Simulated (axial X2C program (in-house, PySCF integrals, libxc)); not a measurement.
**InSe⁺: bond curves with and without spin–orbit coupling**

What are the state, bond length, wavenumber and bond energy of InSe⁺, and what does spin–orbit coupling change?

Method: all-electron X2C, In dyall-cv3z, Se dyall-cv3z; program: an in-house X2C program for linear molecules on PySCF integrals.

All values are calculated.

### 1 Set-up

Input file task.json:

```json
{
 "zs": [
  49,
  34
 ],
 "q": 1,
 "bas": [
  "dyall-cv3z",
  "dyall-cv3z"
 ],
 "levels": [
  "PBE0",
  "HF",
  "B3LYP"
 ],
 "cc": true,
 "r0": 2.43,
 "thr": -1.0,
 "nmax": 90,
 "npts": 10,
 "nst": 2,
 "ntry": 6
}
```

Keys: zs atomic numbers; q charge; bas basis sets; levels methods (HF also brings MP2); cc coupled cluster on or off; r0 starting distance in Å; thr threshold in hartree for freezing inner shells (an s shell follows its p shell); nmax most natural virtual spinors; npts points asked for on the curve; nst determinants followed; ntry starts of the search.

Launch:

```
$ python so2c.py task.json out
```

Spin-free means the one-electron spin-free X2C Hamiltonian; two-component (2c) means X2C with spin–orbit coupling and atomic mean-field two-electron Coulomb and Gaunt terms. Basis: In dyall-cv3z contracted to [11s12p9d4f1g], Se dyall-cv3z contracted to [8s9p6d4f1g]; Gaussian nuclei, density fitting. Masses: In 114.904 u, Se 79.917 u.

Notation: σ, π±, δ± give the projection m of an orbital's angular momentum (0, ±1, ±2), α and β its spin, Λ and M_S the sums; ω is the projection of a spinor's total angular momentum and Ω the sum. Logs are in hartree.

The results follow Hamiltonian by Hamiltonian and level by level.

### 2 State search with PBE0

PBE0 moves the distance from 2.430 Å to 2.695 Å and compares determinants there.

Spin-free determinants:

```
ΔE (eV)           state                              open shells
   0.00  M_S = 1, Λ = 1  beyond closed shells: σα, π+α, π+β, π-α
   0.06  M_S = 1, Λ = 0           beyond closed shells: π+α, π-α
   0.25  M_S = 0, Λ = 1  beyond closed shells: σβ, π+α, π+β, π-α
   1.18  M_S = 0, Λ = 0           beyond closed shells: π+β, π-α
   1.18  M_S = 0, Λ = 2           beyond closed shells: π+α, π+β
   1.28  M_S = 0, Λ = 0                             closed shell
   3.47  M_S = 2, Λ = 1   beyond closed shells: σα, 2 × π+α, π-α
```

Two-component determinants:

| ΔE (eV) | state | open shells |
| --- | --- | --- |
| 0.00 | Ω = 2 | excess of +ω over −ω: ω = 1/2, ω = 3/2 |
| 0.13 | Ω = 1 | excess of +ω over −ω: ω = -1/2, ω = 3/2 |
| 0.50 | Ω = 1 | excess of +ω over −ω: 2 × ω = 1/2 |
| 0.74 | Ω = 0 | closed shell |
| 1.06 | Ω = 0 | closed shell |
| 3.71 | Ω = 3 | excess of +ω over −ω: 2 × ω = 3/2 |
| 5.05 | Ω = 4 | excess of +ω over −ω: 2 × ω = 1/2, 2 × ω = 3/2 |

### 3 PBE0, spin-free

State followed: M_S = 1, Λ = 1 (beyond closed shells: σα, π+α, π+β, π-α). The scan is laid around 2.695 Å, a first estimate of the minimum, and this SCF restarts from the orbitals of the search.

Output at 2.695 Å:

```text
spin-free X2C-1e  PBE0
basis functions 231  fitting functions 1239  grid points 5803
iter        total energy     max residual
   1      -8310.081256211     1.40e-05
   2      -8310.081256218     1.46e-05
   3      -8310.081256222     3.48e-06
   4      -8310.081256223     1.66e-06
converged
one-electron -12108.15199632  Coulomb 3720.07178103  exact exchange -61.31989745  xc functional -187.80887387  nuclear repulsion 327.12773039
```

Along the bond, energies from the lowest point:

| R (Å) | E (eV) | μ (D) | HOMO (eV) | LUMO (eV) | iterations |
| --- | --- | --- | --- | --- | --- |
| 2.345 | 0.2999 | -2.25 | -12.88 | -10.62 | 11 |
| 2.452 | 0.1005 | -2.46 | -12.65 | -10.38 | 11 |
| 2.533 | 0.0295 | -2.61 | -12.49 | -10.22 | 10 |
| 2.614 | 0.0013 | -2.74 | -12.34 | -10.19 | 10 |
| 2.695 | 0.0000 | -2.87 | -12.21 | -10.16 | 4 |
| 2.789 | 0.0183 | -3.03 | -12.06 | -10.10 | 10 |
| 2.884 | 0.0472 | -3.21 | -11.92 | -10.02 | 10 |
| 3.005 | 0.0897 | -3.46 | -11.74 | -9.88 | 10 |
| 3.153 | 0.1410 | -3.83 | -11.53 | -9.69 | 10 |
| 3.369 | 0.2072 | -4.44 | -11.24 | -9.38 | 10 |

Dipoles are positive if Se is the positive end and refer to the centre of mass.

Outer orbitals at the reference distance:

```
symmetry  occupied  ε (eV)              atomic character
      σα       yes  -28.29             96% In d, 3% Se s
     δ-α       yes  -28.18                     100% In d
     δ+α       yes  -28.18                     100% In d
     π-α       yes  -28.15                     100% In d
     π+α       yes  -28.15                     100% In d
     δ+β       yes  -28.14                     100% In d
     δ-β       yes  -28.14                     100% In d
      σβ       yes  -28.13                      99% In d
     π+β       yes  -28.08                     100% In d
     π-β       yes  -28.07                     100% In d
      σα       yes  -25.49    84% Se s, 7% In d, 6% In p
      σβ       yes  -23.50    84% Se s, 6% In p, 5% In d
      σα       yes  -16.52   56% In s, 38% Se p, 3% Se s
      σβ       yes  -15.53   70% In s, 23% Se p, 4% Se s
     π-α       yes  -13.48    92% Se p, 4% In p, 3% In d
     π+α       yes  -13.48    92% Se p, 4% In p, 3% In d
      σα       yes  -13.29  44% Se p, 32% In s, 21% In p
     π+β       yes  -12.21    90% Se p, 6% In p, 3% In d
      σβ        no  -10.16  52% Se p, 26% In p, 19% In s
     π-β        no   -9.93   85% Se p, 10% In p, 4% In d
     π-α        no   -7.32    93% In p, 4% Se p, 2% Se d
     π+α        no   -7.32    93% In p, 4% Se p, 2% Se d
```

PBE0 fields in the half plane through the axis: z from -2.4 to 4.8 Å across, distance from the axis 0.15 to 2.25 Å upwards; In lies at z = 0 and Se at z = 2.695 Å; the ELF is damped to zero where the density is low.

log10 density (e/bohr³). Ten even steps from '0' (-4.72 ) to '9' (1.81 ):
```
0001112222222222222221100
0111222232222233333322110
0122233333333333443332211
1123334444433344444433221
1223344555444445555543321
1233455666554455565554322
2234456777655556676654332
2234457898755556898654432
```

ELF. Ten even steps from '0' (0.00 ) to '9' (0.83 ):
```
0000011110000001222100000
0001355432100023454421000
0025765443211246777653100
0268764333322368999875200
0588643332223479999997410
2798533454323688545898520
3897435898523673352488630
4997437383723662929278631
```

Re = 2.658 Å, ωe = 133.6 cm⁻¹, ωexe = 1.78 cm⁻¹, Be = 0.05064 cm⁻¹, De = 0.350 eV, μ = -2.81 D.

### 4 HF, spin-free

Output at 2.695 Å:

```text
spin-free X2C-1e  HF
basis functions 231  fitting functions 1239  grid points 5803
iter        total energy     max residual
   1      -8306.232074718     2.20e-01
   2      -8306.266300804     6.07e-03
   3      -8306.267676245     3.61e-03
   4      -8306.267922721     1.42e-03
   5      -8306.268029517     7.13e-04
   6      -8306.268072691     2.32e-04
   7      -8306.268076946     1.58e-04
   8      -8306.268077934     9.18e-05
   9      -8306.268078433     5.46e-05
  10      -8306.268078633     1.95e-05
  11      -8306.268078661     1.18e-05
  12      -8306.268078667     4.10e-06
  13      -8306.268078668     1.33e-06
converged
one-electron -12107.82104946  Coulomb 3719.86274783  exact exchange -245.43750743  xc functional 0.00000000  nuclear repulsion 327.12773039
```

No constants are quoted: the lowest point is the long end of the scan.

### 5 B3LYP, spin-free

Output at 2.695 Å:

```text
spin-free X2C-1e  B3LYP
basis functions 231  fitting functions 1239  grid points 5803
iter        total energy     max residual
   1      -8310.819343369     5.90e-02
   2      -8310.821275237     2.03e-03
   3      -8310.821277105     1.72e-03
   4      -8310.821332339     3.59e-04
   5      -8310.821334543     1.23e-04
   6      -8310.821334814     5.63e-05
   7      -8310.821334922     1.31e-05
   8      -8310.821334934     8.08e-06
   9      -8310.821334936     1.12e-06
converged
one-electron -12108.00328861  Coulomb 3719.90648586  exact exchange -49.04958176  xc functional -200.80268081  nuclear repulsion 327.12773039
```

Re = 2.754 Å, ωe = 107.3 cm⁻¹, ωexe = 1.57 cm⁻¹, Be = 0.04717 cm⁻¹, De = 0.297 eV, μ = -2.84 D.

### 6 MP2 and beyond, spin-free

Correlated methods: 8 electrons correlated (frozen shells, counted by type: In 4 s, 3 p, 2 d; Se 3 s, 2 p, 1 d), 276 virtual spinors in MP2, 90 natural virtuals in coupled cluster.

Output of the correlated part at 2.695 Å:

```text
correlated 8  virtual 276  natural virtual 90  E(MP2) -0.142799523  MP2 remainder -0.003584774
iter   CCSD correlation   residual
   1     -0.157407364   1.14e-01
   2     -0.164480579   4.95e-02
   3     -0.165250512   1.76e-02
   4     -0.165432939   8.17e-03
   5     -0.165486152   3.48e-03
   6     -0.165502817   1.56e-03
   7     -0.165513839   7.26e-04
   8     -0.165510192   2.42e-04
   9     -0.165509447   8.06e-05
  10     -0.165509836   3.23e-05
  11     -0.165510111   1.60e-05
  12     -0.165510227   6.93e-06
  13     -0.165510212   2.84e-06
(T) -0.006370691  T1 0.0295  D1 0.0535  max T2 0.099
```

T1 in the output is the amplitude norm over the root of the electron number; divide by √2 for the Lee–Taylor value.

MP2: No constants are quoted: fits of two degrees disagree.

CCSD: No constants are quoted: too few points lie around the minimum for a second fit to confirm the first.

CCSD(T): Re = 2.743 Å, ωe = 97.5 cm⁻¹, ωexe = 2.94 cm⁻¹, Be = 0.04752 cm⁻¹, De = 0.213 eV. T1 at Re = 0.020 (Lee–Taylor, the printed value over √2).

### 7 A higher determinant, spin-free

State: M_S = 1, Λ = 0 (beyond closed shells: π+α, π-α).

Output at the reference distance:

```text
spin-free X2C-1e  PBE0
basis functions 231  fitting functions 1239  grid points 5803
iter        total energy     max residual
   1      -8310.079015426     1.16e-05
   2      -8310.079015436     1.31e-05
   3      -8310.079015438     3.46e-06
   4      -8310.079015440     1.10e-06
converged
one-electron -12109.01879144  Coulomb 3720.97716179  exact exchange -61.33080590  xc functional -187.83431028  nuclear repulsion 327.12773039
```

```
R (Å)  E above the lowest PBE0 point (eV)
2.345                               1.367
2.452                               0.792
2.533                               0.477
2.614                               0.239
2.695                               0.061
2.789                              -0.087
2.884                              -0.186
3.005                              -0.258
3.153                              -0.291
```

No constants are quoted: the lowest point is the long end of the scan.

### 8 The spin-free curves together

Energy (eV) of the followed determinant, spin-free, from each level's lowest point:

```csv
R (Å),PBE0,HF,MP2,CCSD,CCSD(T),B3LYP
2.345,0.300,0.604,0.309,n/a,n/a,0.413
2.452,0.101,0.367,0.103,0.186,0.157,0.175
2.533,0.029,0.261,0.034,0.088,0.064,0.077
2.614,0.001,0.190,0.007,0.035,0.018,0.025
2.695,0.000,0.140,0.000,0.010,0.001,0.003
2.789,0.018,0.099,0.003,0.000,0.000,0.000
2.884,0.047,0.069,0.011,0.001,0.010,0.012
3.005,0.090,0.041,0.022,0.008,0.027,0.037
3.153,0.141,0.018,0.036,n/a,n/a,0.073
3.369,0.207,0.000,0.059,n/a,n/a,0.125
```

### 9 PBE0, 2c

State followed: Ω = 2 (excess of +ω over −ω: ω = 1/2, ω = 3/2). The scan is laid around 2.695 Å, a first estimate of the minimum, and this SCF restarts from the orbitals of the search.

Output at 2.695 Å:

```text
two-component X2C + atomic mean field  PBE0
basis functions 231  fitting functions 1239  grid points 5803
iter        total energy     max residual
   1      -8306.794922659     1.63e-05
   2      -8306.794922663     1.99e-05
   3      -8306.794922668     2.86e-06
   4      -8306.794922669     1.79e-06
converged
one-electron -12099.09830438  Coulomb 3718.34784659  exact exchange -61.28753536  xc functional -187.71325980  nuclear repulsion 327.12773039  atomic mean-field constant -4.17140009
```

Along the bond, energies from the lowest point:

```
R (Å)  E (eV)  μ (D)  HOMO (eV)  LUMO (eV)  iterations
2.345  0.3044  -2.22     -12.96     -10.50          11
2.452  0.1044  -2.43     -12.74     -10.26          11
2.533  0.0323  -2.57     -12.59     -10.18          11
2.614  0.0028  -2.70     -12.45     -10.17          11
2.695  0.0000  -2.82     -12.32     -10.14           4
2.789  0.0165  -2.98     -12.17     -10.09          12
2.884  0.0436  -3.15     -12.03     -10.00          12
3.005  0.0844  -3.41     -11.86      -9.87          12
3.153  0.1343  -3.78     -11.66      -9.68          11
3.369  0.1999  -4.39     -11.36      -9.37          10
```

Dipoles are positive if Se is the positive end and refer to the centre of mass.

Outer spinors at the reference distance:

```
   ω  occupied  ε (eV)              atomic character     λ mixture
 1/2       yes  -28.66                      99% In d  52% σ, 48% π
-3/2       yes  -28.65                     100% In d  84% δ, 16% π
 3/2       yes  -28.63                     100% In d  80% δ, 20% π
-1/2       yes  -28.63                     100% In d  61% π, 39% σ
 1/2       yes  -27.86                      98% In d  52% π, 48% σ
 5/2       yes  -27.83                     100% In d        100% δ
 3/2       yes  -27.80                     100% In d  80% π, 20% δ
-1/2       yes  -27.80                      99% In d  61% σ, 39% π
-5/2       yes  -27.79                     100% In d        100% δ
-3/2       yes  -27.75                     100% In d  84% π, 16% δ
 1/2       yes  -25.47    83% Se s, 8% In d, 6% In p        100% σ
-1/2       yes  -23.51    84% Se s, 6% In p, 5% In d        100% σ
 1/2       yes  -16.51   56% In s, 38% Se p, 3% Se s        100% σ
-1/2       yes  -15.52   70% In s, 24% Se p, 4% Se s        100% σ
-1/2       yes  -13.60    92% Se p, 4% In p, 3% In d   99% π, 1% σ
 3/2       yes  -13.34    92% Se p, 4% In p, 3% In d        100% π
 1/2       yes  -13.28  44% Se p, 32% In s, 20% In p   99% σ, 1% π
 1/2       yes  -12.32    89% Se p, 7% In p, 3% In d   98% π, 2% σ
-1/2        no  -10.14  52% Se p, 26% In p, 18% In s   99% σ, 1% π
-3/2        no   -9.81   85% Se p, 11% In p, 4% In d        100% π
-1/2        no   -7.43    92% In p, 4% Se p, 2% Se d        100% π
 3/2        no   -7.18    93% In p, 4% Se p, 3% Se d        100% π
```

PBE0 fields in the half plane through the axis: z from -2.4 to 4.8 Å across, distance from the axis 0.15 to 2.25 Å upwards; In lies at z = 0 and Se at z = 2.695 Å; the ELF is damped to zero where the density is low.

log10 density (e/bohr³). Ten even steps from '0' (-4.72 ) to '9' (1.81 ):
```
0001112222222222222221100
0111222232222223333322110
0122233333333333443332211
1123334444433344444433221
1223344555444445555543321
1233455666554455565554322
2234456777655556676654332
2234457898755556898654432
```

ELF. Ten even steps from '0' (0.00 ) to '9' (0.83 ):
```
0000011110000001121100000
0001355432100023454321000
0025765443211246777653100
0268764333322368999875200
0588643332223479999997410
2798533454323688546898520
3897435898523673352488630
4997437383723662929278631
```

Re = 2.664 Å, ωe = 130.5 cm⁻¹, ωexe = 1.76 cm⁻¹, Be = 0.0504 cm⁻¹, De = 0.422 eV, μ = -2.77 D.

### 10 HF, 2c

Output at 2.695 Å:

```text
two-component X2C + atomic mean field  HF
basis functions 231  fitting functions 1239  grid points 5803
iter        total energy     max residual
   1      -8302.944268955     2.20e-01
   2      -8302.978555717     6.06e-03
   3      -8302.979957144     3.58e-03
   4      -8302.980213794     1.43e-03
   5      -8302.980328443     7.19e-04
   6      -8302.980379153     2.26e-04
   7      -8302.980386101     1.49e-04
   8      -8302.980388467     9.83e-05
   9      -8302.980390142     5.26e-05
  10      -8302.980390726     2.52e-05
  11      -8302.980390830     1.99e-05
  12      -8302.980390878     1.43e-05
  13      -8302.980390900     1.05e-05
  14      -8302.980390916     6.14e-06
  15      -8302.980390923     2.48e-06
  16      -8302.980390924     6.23e-07
converged
one-electron -12098.76395563  Coulomb 3718.13539474  exact exchange -245.30816033  xc functional 0.00000000  nuclear repulsion 327.12773039  atomic mean-field constant -4.17140009
```

No constants are quoted: the lowest point is the long end of the scan.

### 11 B3LYP, 2c

The SCF at the reference distance of 2.695 Å:

```text
two-component X2C + atomic mean field  B3LYP
basis functions 231  fitting functions 1239  grid points 5803
iter        total energy     max residual
   1      -8307.533219260     5.90e-02
   2      -8307.535160476     2.03e-03
   3      -8307.535166076     1.71e-03
   4      -8307.535222686     3.70e-04
   5      -8307.535225821     1.29e-04
   6      -8307.535226409     6.06e-05
   7      -8307.535226808     2.71e-05
   8      -8307.535226963     1.28e-05
   9      -8307.535226988     6.38e-06
  10      -8307.535226998     1.79e-06
  11      -8307.535226998     1.00e-06
converged
one-electron -12098.95546834  Coulomb 3718.18835958  exact exchange -49.02367316  xc functional -200.70077538  nuclear repulsion 327.12773039  atomic mean-field constant -4.17140009
```

Re = 2.768 Å, ωe = 102.4 cm⁻¹, ωexe = 1.49 cm⁻¹, Be = 0.04667 cm⁻¹, De = 0.315 eV, μ = -2.81 D.

### 12 Correlated methods, 2c

Correlated methods: 8 electrons correlated (frozen shells, counted by type: In 4 s, 3 p, 2 d; Se 3 s, 2 p, 1 d), 276 virtual spinors in MP2, 90 natural virtuals in coupled cluster.

Output of the correlated part at 2.695 Å:

```text
correlated 8  virtual 276  natural virtual 90  E(MP2) -0.142445841  MP2 remainder -0.003586220
iter   CCSD correlation   residual
   1     -0.157091867   1.14e-01
   2     -0.164182460   4.96e-02
   3     -0.164959422   1.77e-02
   4     -0.165146116   8.18e-03
   5     -0.165199555   3.42e-03
   6     -0.165215926   1.51e-03
   7     -0.165226662   7.22e-04
   8     -0.165222950   2.67e-04
   9     -0.165222012   1.13e-04
  10     -0.165222437   6.63e-05
  11     -0.165222871   4.62e-05
  12     -0.165223057   2.97e-05
  13     -0.165222936   1.78e-05
  14     -0.165223017   8.41e-06
  15     -0.165223059   3.46e-06
  16     -0.165223087   1.67e-06
  17     -0.165223087   8.57e-07
(T) -0.006319417  T1 0.0299  D1 0.0545  max T2 0.081
```

MP2: No constants are quoted: fits of two degrees disagree.

CCSD: No constants are quoted: too few points lie around the minimum for a second fit to confirm the first.

CCSD(T): Re = 2.760 Å, ωe = 90.6 cm⁻¹, Be = 0.04695 cm⁻¹, De = 0.213 eV. T1 at Re = 0.021 (Lee–Taylor, the printed value over √2).

### 13 A higher determinant, 2c

State: Ω = 1 (excess of +ω over −ω: ω = -1/2, ω = 3/2).

Output at the reference distance:

```text
two-component X2C + atomic mean field  PBE0
basis functions 231  fitting functions 1239  grid points 5803
iter        total energy     max residual
   1      -8306.790149078     2.94e-06
   2      -8306.790149078     3.58e-06
converged
one-electron -12099.71022971  Coulomb 3718.98266177  exact exchange -61.29296242  xc functional -187.72594902  nuclear repulsion 327.12773039  atomic mean-field constant -4.17140009
```

```
R (Å)  E above the lowest PBE0 point (eV)
2.345                               0.466
2.452                               0.283
2.533                               0.222
2.614                               0.192
2.695                               0.130
2.789                               0.008
2.884                              -0.082
3.005                              -0.151
3.153                              -0.181
```

No constants are quoted: the lowest point is the long end of the scan.

### 14 The 2c curves together

Energy (eV) of the followed determinant, 2c, from each level's lowest point:

```
R (Å)   PBE0     HF    MP2   CCSD  CCSD(T)  B3LYP
2.345  0.304  0.617  0.312    n/a      n/a  0.422
2.452  0.104  0.378  0.106  0.194    0.164  0.183
2.533  0.032  0.271  0.037  0.096    0.070  0.084
2.614  0.003  0.198  0.008  0.041    0.023  0.030
2.695  0.000  0.147  0.000  0.014    0.003  0.005
2.789  0.016  0.104  0.001  0.002    0.000  0.000
2.884  0.044  0.072  0.007  0.000    0.007  0.009
3.005  0.084  0.042  0.016  0.005    0.022  0.032
3.153  0.134  0.019  0.028    n/a      n/a  0.065
3.369  0.200  0.000  0.050    n/a      n/a  0.115
```

The whole job took 3.6 min on 1 thread of Arm Neoverse V1, shared host; peak memory 0.63 GiB.

### 15 Results

Lowest determinant that the search found at its distance, spin-free: M_S = 1, Λ = 1 (beyond closed shells: σα, π+α, π+β, π-α).

Lowest determinant that the search found at its distance, 2c: Ω = 2 (excess of +ω over −ω: ω = 1/2, ω = 3/2).

| Hamiltonian | level | Re (Å) | ωe (cm⁻¹) | De (eV) | μ (D) |
| --- | --- | --- | --- | --- | --- |
| spin-free | PBE0 | 2.658 | 133.6 | 0.350 | -2.81 |
| spin-free | CCSD(T) | 2.743 | 97.5 | 0.213 | n/a |
| spin-free | B3LYP | 2.754 | 107.3 | 0.297 | -2.84 |
| 2c | PBE0 | 2.664 | 130.5 | 0.422 | -2.77 |
| 2c | CCSD(T) | 2.760 | 90.6 | 0.213 | n/a |
| 2c | B3LYP | 2.768 | 102.4 | 0.315 | -2.81 |

Dipoles are positive if Se is the positive end and refer to the centre of mass. No constants: spin-free HF (the lowest point is the long end of the scan); spin-free MP2 (fits of two degrees disagree); spin-free CCSD (too few points lie around the minimum for a second fit to confirm the first); 2c HF (the lowest point is the long end of the scan); 2c MP2 (fits of two degrees disagree); 2c CCSD (too few points lie around the minimum for a second fit to confirm the first).

Time per point (s) on 1 thread of Arm Neoverse V1, shared host (2c runs); the times are rough: PBE0 1.4, CCSD(T) 5.3, B3LYP 1.7.

What this shows: At CCSD(T), going from spin-free to two-component changes Re by +17 mÅ, ωe by -7.1 %; at least one of these shifts is too large to ignore. It costs about 1.5 times the time. De moves by 0.00 eV; both De rest on single-determinant atoms, which can miss part of an open shell's spin–orbit lowering. The higher determinant (M_S = 1, Λ = 0, spin-free) falls 0.29 eV below the followed state's lowest point along the scan, so the followed state isn't shown to be the ground state. The higher determinant (Ω = 1, 2c) falls 0.18 eV below the followed state's lowest point along the scan, so the followed state isn't shown to be the ground state.

De refers to In+ + Se, each in the lowest determinant found, which need not be this curve's own limit. The state is a single determinant with fixed occupations, the lowest that a limited PBE0 search found. De is counted from the lowest determinant-based energies of the atoms at the same level, without counterpoise correction. Density functionals use the spin component along the axis (collinear). Coupled cluster ran in a truncated set of natural virtual spinors; the MP2 energy of the rest was added. With several unpaired electrons one determinant need not be a pure state. With the outer-core shells frozen, correlated bond lengths of heavy atoms tend to come out a few hundredths of an ångström too long.
